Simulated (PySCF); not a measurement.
# MoH3O4 radical: EPR parameters

Aim: compute the EPR parameters of MoH3O4 radical (`[O]=[Mo]([OH])([OH])[OH]`).

Computed with PySCF 2.14.0 and routines of our own; the level stands in each step. Atoms count from 0.

### Step 1. The system as given

8 atoms, charge 0, multiplicity 2; geometry from: GFN2-xTB.

### Step 2. Optimising the geometry at PBE0-D3(BJ)/def2-SVP

What the job is given:

```
{"job": {"xc": "PBE0", "basis": "def2-SVP", "d3": "d3bj", "grid": 1, "maxiter": 30, "shake": 0.03, "kind": "geom"}, "charge": 0, "multiplicity": 2}
Mo    -0.112760    -0.121500     0.245080
O     -1.262470    -0.328780     1.436070
O      1.274920     0.323870    -0.630740
H      2.259890     0.545160    -1.052840
O     -0.688380     1.634860    -0.126510
H     -1.389480     2.295080     0.120600
O      0.181900    -1.786080    -0.128370
H     -0.125380    -2.648290     0.053010
```

On the command line:

```sh
$ OMP_NUM_THREADS=1 python heavy_run.py task.json out
```

One launch serves the whole session: the jobs run in the order shown.

Output:

```text
step   0  E = -370.35974822  max force = 0.221498
step   1  E = -370.41653080  max force = 0.046425
step   2  E = -370.42548152  max force = 0.030713
step   3  E = -370.42980294  max force = 0.104546
step   4  E = -370.44921237  max force = 0.030484
step   5  E = -370.45320552  max force = 0.014032
step   6  E = -370.45552360  max force = 0.013704
step   7  E = -370.45748430  max force = 0.016232
step   8  E = -370.45835830  max force = 0.007991
step   9  E = -370.45878533  max force = 0.004001
step  10  E = -370.45914845  max force = 0.006891
step  11  E = -370.45975717  max force = 0.006704
step  12  E = -370.46026395  max force = 0.006910
step  13  E = -370.46090700  max force = 0.005427
step  14  E = -370.46149441  max force = 0.005667
step  15  E = -370.46285761  max force = 0.012946
step  16  E = -370.46419854  max force = 0.013465
step  17  E = -370.46493317  max force = 0.004642
step  18  E = -370.46462406  max force = 0.010695
step  19  E = -370.46529897  max force = 0.002618
step  20  E = -370.46543311  max force = 0.001494
step  21  E = -370.46549403  max force = 0.001095
step  22  E = -370.46550856  max force = 0.000636
step  23  E = -370.46552019  max force = 0.000433
optimisation converged
```

Wall time 3.6 min (1 thread of Arm Neoverse V1, shared host); peak memory 0.43 GiB.

Along the way: (the energy doesn't fall at every step)

```tsv
step	energy from step 0 (eV)	largest force component (eV/Å)
0	0.0000	11.3899
1	-1.5451	2.3873
2	-1.7887	1.5793
3	-1.9063	5.3760
4	-2.4344	1.5676
5	-2.5431	0.7216
6	-2.6062	0.7047
7	-2.6595	0.8347
8	-2.6833	0.4109
9	-2.6949	0.2057
10	-2.7048	0.3543
11	-2.7214	0.3447
12	-2.7352	0.3553
13	-2.7527	0.2791
14	-2.7687	0.2914
15	-2.8057	0.6657
16	-2.8422	0.6924
17	-2.8622	0.2387
18	-2.8538	0.5500
19	-2.8722	0.1346
20	-2.8758	0.0768
21	-2.8775	0.0563
22	-2.8779	0.0327
23	-2.8782	0.0223
```

Close pairs (by a distance rule), those that changed most:

```tsv
bond	before (Å)	after (Å)	change (Å)
Mo0–O2	1.700	1.880	+0.179
Mo0–O6	1.731	1.886	+0.155
O2–H3	1.094	0.964	-0.130
O6–H7	0.933	0.967	+0.034
O4–H5	0.994	0.967	-0.027
Mo0–O1	1.668	1.666	-0.003
Mo0–O4	1.885	1.886	+0.001
```

The final coordinates are the input of the step that follows.

```tsv
at the end point	value
point group (found at 0.08 Å tolerance)	C1
rotational constants (GHz, main isotopes)	3.661, 3.178, 3.004
dipole moment (D)	1.62
⟨S²⟩	0.754
```

### Step 3. EPR parameters: PBE0/pcH-1 Mo:dyall-v2z, spin–orbit

What the job is given:

```
{"job": {"kind": "hepr", "xc": "PBE0", "basis": {"default": "pcH-1", "Mo": "dyall-v2z"}, "rel": "so"}, "charge": 0, "multiplicity": 2}
Mo     0.289521     0.008478     0.375506
O      0.346291    -0.077407     2.037931
O      1.800004     0.477842    -0.640021
H      2.687475     0.681992    -0.324075
O     -1.151034     1.130936    -0.096839
H     -2.030751     0.765833    -0.263823
O     -0.493957    -1.556629    -0.326581
H     -1.309309    -1.516724    -0.845797
```

Level: PBE0/pcH-1 Mo:dyall-v2z EPR parameters from three collinear SCF solutions, X2C with spin-orbit coupling, screened-nuclear two-electron part, Gaussian nuclei, gas phase.

Output:

```text
spin-free SCF
start: lowest of 5 solutions in x2c-SVPall, at 0.0000 0.0000 0.0000 0.0000 0.0000 Eh above it
final grid: 75352 points
cycle   1  E = -4350.9225552901  dE = -5.795e-01  |g| = 3.632e-01  |ddm| = 6.204e-01
cycle   2  E = -4350.9198724525  dE =  2.683e-03  |g| = 1.498e-01  |ddm| = 8.023e-02
cycle   3  E = -4350.9052254333  dE =  1.465e-02  |g| = 2.461e-01  |ddm| = 1.540e-01
cycle   4  E = -4350.9221746111  dE = -1.695e-02  |g| = 7.119e-02  |ddm| = 1.253e-01
cycle   5  E = -4350.9238235069  dE = -1.649e-03  |g| = 1.894e-02  |ddm| = 3.506e-02
cycle   6  E = -4350.9239580898  dE = -1.346e-04  |g| = 2.519e-03  |ddm| = 1.035e-02
cycle   7  E = -4350.9239599831  dE = -1.893e-06  |g| = 6.957e-04  |ddm| = 1.685e-03
cycle   8  E = -4350.9239601601  dE = -1.770e-07  |g| = 2.381e-04  |ddm| = 4.801e-04
cycle   9  E = -4350.9239601827  dE = -2.257e-08  |g| = 6.707e-05  |ddm| = 1.484e-04
cycle  10  E = -4350.9239601889  dE = -6.258e-09  |g| = 2.885e-05  |ddm| = 1.391e-04
converged SCF energy = -4350.9239601889
two-component SCF, magnetisation along principal axis 1
cycle   1  E = -4350.7072963990  dE = -4.351e+03  |FDS-SDF| = 4.837e+01
cycle   2  E = -4351.1860962085  dE = -4.788e-01  |FDS-SDF| = 1.789e-01
cycle   3  E = -4351.1863408174  dE = -2.446e-04  |FDS-SDF| = 6.703e-03
cycle   4  E = -4351.1863637514  dE = -2.293e-05  |FDS-SDF| = 4.985e-03
cycle   5  E = -4351.1863705171  dE = -6.766e-06  |FDS-SDF| = 3.692e-03
cycle   6  E = -4351.1863777847  dE = -7.268e-06  |FDS-SDF| = 2.038e-03
cycle   7  E = -4351.1863840538  dE = -6.269e-06  |FDS-SDF| = 1.195e-03
cycle   8  E = -4351.1863862678  dE = -2.214e-06  |FDS-SDF| = 7.567e-04
cycle   9  E = -4351.1863876195  dE = -1.352e-06  |FDS-SDF| = 3.375e-04
cycle  10  E = -4351.1863880283  dE = -4.088e-07  |FDS-SDF| = 2.135e-04
cycle  11  E = -4351.1863881553  dE = -1.271e-07  |FDS-SDF| = 1.036e-04
cycle  12  E = -4351.1863881852  dE = -2.989e-08  |FDS-SDF| = 9.818e-05
cycle  13  E = -4351.1863881942  dE = -8.950e-09  |FDS-SDF| = 4.367e-05
converged, E = -4351.1863881942
two-component SCF, magnetisation along principal axis 2
cycle   1  E = -4350.7072963991  dE = -4.351e+03  |FDS-SDF| = 4.837e+01
cycle   2  E = -4351.1860963930  dE = -4.788e-01  |FDS-SDF| = 1.789e-01
cycle   3  E = -4351.1863414337  dE = -2.450e-04  |FDS-SDF| = 6.713e-03
cycle   4  E = -4351.1863649146  dE = -2.348e-05  |FDS-SDF| = 5.001e-03
cycle   5  E = -4351.1863719850  dE = -7.070e-06  |FDS-SDF| = 3.711e-03
cycle   6  E = -4351.1863796409  dE = -7.656e-06  |FDS-SDF| = 2.069e-03
cycle   7  E = -4351.1863865286  dE = -6.888e-06  |FDS-SDF| = 1.234e-03
cycle   8  E = -4351.1863891284  dE = -2.600e-06  |FDS-SDF| = 8.051e-04
cycle   9  E = -4351.1863908401  dE = -1.712e-06  |FDS-SDF| = 3.779e-04
cycle  10  E = -4351.1863914160  dE = -5.760e-07  |FDS-SDF| = 2.420e-04
cycle  11  E = -4351.1863915975  dE = -1.815e-07  |FDS-SDF| = 1.192e-04
cycle  12  E = -4351.1863916407  dE = -4.312e-08  |FDS-SDF| = 1.124e-04
cycle  13  E = -4351.1863916520  dE = -1.134e-08  |FDS-SDF| = 4.916e-05
converged, E = -4351.1863916520
two-component SCF, magnetisation along principal axis 3
cycle   1  E = -4350.7072963990  dE = -4.351e+03  |FDS-SDF| = 4.837e+01
cycle   2  E = -4351.1860967668  dE = -4.788e-01  |FDS-SDF| = 1.789e-01
cycle   3  E = -4351.1863413406  dE = -2.446e-04  |FDS-SDF| = 6.702e-03
cycle   4  E = -4351.1863640534  dE = -2.271e-05  |FDS-SDF| = 4.982e-03
cycle   5  E = -4351.1863706813  dE = -6.628e-06  |FDS-SDF| = 3.686e-03
cycle   6  E = -4351.1863777765  dE = -7.095e-06  |FDS-SDF| = 2.025e-03
cycle   7  E = -4351.1863837578  dE = -5.981e-06  |FDS-SDF| = 1.174e-03
cycle   8  E = -4351.1863857946  dE = -2.037e-06  |FDS-SDF| = 7.331e-04
cycle   9  E = -4351.1863869884  dE = -1.194e-06  |FDS-SDF| = 3.179e-04
cycle  10  E = -4351.1863873298  dE = -3.413e-07  |FDS-SDF| = 1.993e-04
cycle  11  E = -4351.1863874330  dE = -1.033e-07  |FDS-SDF| = 9.413e-05
cycle  12  E = -4351.1863874555  dE = -2.248e-08  |FDS-SDF| = 8.942e-05
converged, E = -4351.1863874555

g tensor 1.90511 1.95236 1.97108   isotropic 1.94285

Hyperfine (MHz)
atom isotope      a_iso        A1        A2        A3
  0   95Mo       24.98     -19.50     -13.90     108.35
  1    17O        2.30      -8.51       2.85      12.56
  2    17O       -0.27     -12.80       1.94      10.05
  3     1H       -0.86      -6.55      -3.97       7.93
  4    17O      -49.88     -61.61     -46.32     -41.70
  5     1H       72.05      67.19      67.93      81.03
  6    17O      -52.63     -62.28     -49.70     -45.90
  7     1H       71.96      67.45      68.08      80.35

Field gradients (au) and densities at the nuclei (bohr^-3)
atom        Vxx        Vyy        Vzz        centre      nuclear mean
  0 Mo     0.8011     0.8500    -1.6511      89401.322      87981.395
  1 O      0.0233     0.1946    -0.2179        312.941        312.930
  2 O     -0.5824    -0.6590     1.2414        312.097        312.087
  3 H     -0.2294    -0.2370     0.4663          0.447          0.447
  4 O     -0.3377    -0.9675     1.3052        312.172        312.162
  5 H     -0.2185    -0.2400     0.4585          0.454          0.454
  6 O     -0.4072    -0.8890     1.2962        312.176        312.165
  7 H     -0.2184    -0.2384     0.4568          0.454          0.454
without picture change
  0 Mo                          -1.7497                    173381.644
```

It took 4.5 min on 1 thread of Arm Neoverse V1, shared host; peak memory 1.1 GiB.

From this job:

```tsv
quantity	value
g(iso)	1.9428
```

Mulliken spin populations:

```tsv
atom	value (e)
Mo0	0.94
O1	-0.04
O2	0.02
H3	0.00
O4	0.01
H5	0.04
O6	0.00
H7	0.04
```

### Step 4. EPR parameters: PBE0/pcH-1 Mo:dyall-v2z, spin-free

Settings changed since step 3:

```diff
@@ -1,2 +1,2 @@
-{"job": {"kind": "hepr", "xc": "PBE0", "basis": {"default": "pcH-1", "Mo": "dyall-v2z"}, "rel": "so"}, "charge": 0, "multiplicity": 2}
+{"job": {"kind": "hepr", "xc": "PBE0", "basis": {"default": "pcH-1", "Mo": "dyall-v2z"}, "rel": "sf"}, "charge": 0, "multiplicity": 2}
 Mo     0.289521     0.008478     0.375506
```

Method: PBE0/pcH-1 Mo:dyall-v2z EPR parameters from three collinear SCF solutions, X2C without spin-orbit coupling, Gaussian nuclei, gas phase.

Output:

```text
spin-free SCF
start: lowest of 5 solutions in x2c-SVPall, at 0.0000 0.0000 0.0000 0.0000 0.0000 Eh above it
final grid: 75352 points
cycle   1  E = -4350.9225552901  dE = -5.795e-01  |g| = 3.632e-01  |ddm| = 6.204e-01
cycle   2  E = -4350.9198724525  dE =  2.683e-03  |g| = 1.498e-01  |ddm| = 8.023e-02
cycle   3  E = -4350.9052254333  dE =  1.465e-02  |g| = 2.461e-01  |ddm| = 1.540e-01
cycle   4  E = -4350.9221746111  dE = -1.695e-02  |g| = 7.119e-02  |ddm| = 1.253e-01
cycle   5  E = -4350.9238235069  dE = -1.649e-03  |g| = 1.894e-02  |ddm| = 3.506e-02
cycle   6  E = -4350.9239580898  dE = -1.346e-04  |g| = 2.519e-03  |ddm| = 1.035e-02
cycle   7  E = -4350.9239599831  dE = -1.893e-06  |g| = 6.957e-04  |ddm| = 1.685e-03
cycle   8  E = -4350.9239601601  dE = -1.770e-07  |g| = 2.381e-04  |ddm| = 4.801e-04
cycle   9  E = -4350.9239601827  dE = -2.257e-08  |g| = 6.707e-05  |ddm| = 1.484e-04
cycle  10  E = -4350.9239601889  dE = -6.258e-09  |g| = 2.885e-05  |ddm| = 1.391e-04
converged SCF energy = -4350.9239601889
two-component SCF, magnetisation along principal axis 1
cycle   1  E = -4350.9239601896  dE = -4.351e+03  |FDS-SDF| = 4.080e-05
cycle   2  E = -4350.9239601904  dE = -7.494e-10  |FDS-SDF| = 6.185e-05
converged, E = -4350.9239601904
two-component SCF, magnetisation along principal axis 2
cycle   1  E = -4350.9239601898  dE = -4.351e+03  |FDS-SDF| = 4.080e-05
cycle   2  E = -4350.9239601904  dE = -5.921e-10  |FDS-SDF| = 6.185e-05
converged, E = -4350.9239601904
two-component SCF, magnetisation along principal axis 3
cycle   1  E = -4350.9239601897  dE = -4.351e+03  |FDS-SDF| = 4.080e-05
cycle   2  E = -4350.9239601904  dE = -7.112e-10  |FDS-SDF| = 6.185e-05
converged, E = -4350.9239601904

g tensor 2.00231 2.00236 2.00258   isotropic 2.00242

Hyperfine (MHz)
atom isotope      a_iso        A1        A2        A3
  0   95Mo        9.13     -31.00     -18.88      77.28
  1    17O        3.31      -9.50       5.82      13.60
  2    17O        0.87     -13.53       4.91      11.22
  3     1H       -1.16      -6.80      -4.75       8.09
  4    17O      -49.61     -61.95     -44.31     -42.57
  5     1H       72.18      66.77      67.89      81.88
  6    17O      -52.38     -62.69     -47.54     -46.91
  7     1H       72.08      67.12      67.94      81.17

Field gradients (au) and densities at the nuclei (bohr^-3)
atom        Vxx        Vyy        Vzz        centre      nuclear mean
  0 Mo     0.8020     0.8511    -1.6531      89381.719      87961.771
  1 O      0.0230     0.1955    -0.2186        312.941        312.930
  2 O     -0.5820    -0.6592     1.2412        312.097        312.087
  3 H     -0.2294    -0.2369     0.4663          0.447          0.447
  4 O     -0.3377    -0.9674     1.3051        312.173        312.162
  5 H     -0.2185    -0.2400     0.4585          0.454          0.454
  6 O     -0.4074    -0.8887     1.2961        312.176        312.165
  7 H     -0.2184    -0.2384     0.4568          0.454          0.454
without picture change
  0 Mo                          -1.7510                    173384.479
```

It took 1.8 min on 1 thread of Arm Neoverse V1, shared host; peak memory 1.1 GiB.

In short:

```tsv
quantity	value
g(iso)	2.0024
```

### Step 5. Results

```
                                            quantity                                      value
                                         point group                                         C1
                rotational constants (main isotopes)                       3.66, 3.18, 3.00 GHz
g(iso) (step 3, PBE0/pcH-1 Mo:dyall-v2z, spin–orbit)                                     1.9428
a(iso) (step 3, PBE0/pcH-1 Mo:dyall-v2z, spin–orbit)  95Mo Mo0 25.0, 1H H5 72.0, 1H H7 72.0 MHz
 g(iso) (step 4, PBE0/pcH-1 Mo:dyall-v2z, spin-free)                                     2.0024
 a(iso) (step 4, PBE0/pcH-1 Mo:dyall-v2z, spin-free)   95Mo Mo0 9.1, 1H H5 72.2, 1H H7 72.1 MHz
```

In words: The start was shaken at random, so part of the energy gained undoes that. Relaxing lowered the energy by 2.878 eV in 23 steps; the close pair that moved most is Mo0–O2, from 1.700 to 1.880 Å. Without spin-orbit coupling g stays near the free electron's, so those rows hold no g shift.
